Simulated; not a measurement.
**LuVO4: the band gap up the ladder of functionals**

An exercise on one series of results from a longer session: the logs are not shown, and one member is left open.

The runs shown are made with an electronic-structure code. PAW datasets, plane waves. Computed at 0 K without zero-point motion; spin polarisation is off.

## The system as given

The cell was relaxed beforehand with r2SCAN.

It is tetragonal, I4_1/amd (No. 141); a = 7.016 Å, c = 6.214 Å in the conventional setting, 12.75 Å³ an atom. Around Lu lie 8 O at 2.25–2.41 Å; around V lie 4 O at 1.71 Å; around O lie 1 V at 1.71 Å and 2 Lu at 2.25–2.41 Å.

Coordinates:

```
CELL_PARAMETERS angstrom
-3.50805 3.50805 3.10724
3.50805 -3.50805 3.10724
3.50805 3.50805 -3.10724
ATOMIC_POSITIONS crystal
Lu 0.75000 0.25000 0.50000
Lu 0.00000 0.00000 0.00000
V 0.50000 0.50000 0.00000
V 0.25000 0.75000 0.50000
O 0.51138 0.32451 0.18687
O 0.07451 0.38764 0.31313
O 0.13764 0.32451 0.81313
O 0.07451 0.76138 0.68687
O 0.23862 0.92549 0.31313
O 0.67549 0.48862 0.81313
O 0.61236 0.92549 0.68687
O 0.67549 0.86236 0.18687
```

The first run:

input.yaml reads:

```yaml
crystal:
  lattice:
    - [-3.5080477942, 3.5080477942, 3.1072389478]
    - [3.5080477942, -3.5080477942, 3.1072389478]
    - [3.5080477942, 3.5080477942, -3.1072389478]
  atoms:
    - { symbol: Lu, position: [0.75, 0.25, 0.5] }
    - { symbol: Lu, position: [0.0, 0.0, 0.0] }
    - { symbol: V, position: [0.5, 0.5, 0.0] }
    - { symbol: V, position: [0.25, 0.75, 0.5] }
    - { symbol: O, position: [0.5113775418, 0.3245073552, 0.1868701866] }
    - { symbol: O, position: [0.0745073552, 0.3876371686, 0.3131298134] }
    - { symbol: O, position: [0.1376371686, 0.3245073552, 0.8131298134] }
    - { symbol: O, position: [0.0745073552, 0.7613775418, 0.6868701866] }
    - { symbol: O, position: [0.2386224582, 0.9254926448, 0.3131298134] }
    - { symbol: O, position: [0.6754926448, 0.4886224582, 0.8131298134] }
    - { symbol: O, position: [0.6123628314, 0.9254926448, 0.6868701866] }
    - { symbol: O, position: [0.6754926448, 0.8623628314, 0.1868701866] }
kpoints:
  mp_grid: { grid: [6, 6, 6] }
  band_path:
    path:
      - [[0.0, 0.0, 0.0], [-1.685369955671e-17, 1.685369955671e-17, 0.5], [-0.5, 0.5, 0.5], [0.0, 0.0, 0.0], [0.4461364494684, 0.4461364494684, -0.4461364494684]]
      - [[-0.4461364494684, 0.5538635505316, 0.4461364494684], [-0.5, 0.5, 0.5]]
      - [[-1.685369955671e-17, 1.685369955671e-17, 0.5], [0.25, 0.25, 0.25], [-6.18467561611e-17, 0.5, 6.18467561611e-17], [0.0, 0.0, 0.0]]
    npoints: 10
hamiltonian:
  xc: pbe
scf:
  occupations: { method: fermi_dirac, width: 0.02 }
  n_extra_bands: 7
output:
  forces: true
  stress: true
  eigenvalues: true
```

Command:

```bash
> dft run input.yaml --threads 8 --pin off --max-ram 20275MiB --backend cpu --events-out ev --progress --plain --runs-dir out
```

Steps of the session up to this table: Band structure with PBE; Single point with r2SCAN; HSE06 at the same geometry; Single point with PBE+SOC; Single point with PBE0; Single point with LDA; DDH-PBE0; Hartree-Fock.

One of the session's tables, all rows but one given; the rest of the session is left out.

```
       level  gap (eV)
         PBE      2.96
      r2SCAN      3.32
       HSE06      4.48
     PBE+SOC      2.96
        PBE0      5.24
         LDA      2.86
    DDH-PBE0         ?
Hartree-Fock     13.32
```

Estimate the missing values for DDH-PBE0.

**Answer.** gap (eV): 5.03. In the column «gap (eV)» it lies between HSE06 (4.48) and PBE0 (5.24).

Meshes: PBE 6×6×6, r2SCAN 6×6×6, HSE06 4×4×4, PBE+SOC 6×6×6, PBE0 4×4×4, LDA 6×6×6, DDH-PBE0 4×4×4, Hartree-Fock 4×4×4

PBE reaches 66 % of the HSE06 value, and r2SCAN 74 %. PBE0 lies 0.76 eV above HSE06, which differs from it by screening the long-range exchange.

To keep in mind: Warnings in the runs' records: stress exchange threshold loose, stress scf threshold loose.

Time and hardware: 8 timed runs behind this (inputs of 12 atoms) took 5.9 s to 2.5 min of wall time each (median 76 s), on 8 threads of Arm Neoverse V1. For example: LDA single point, 5.9 s; PBE band structure, 8.3 s; r2SCAN single point, 9 s; PBE0 single point, 1.7 min; HSE06 single point, 1.7 min. This isn't a like-for-like benchmark. The hosts were shared, and the program was a development build.
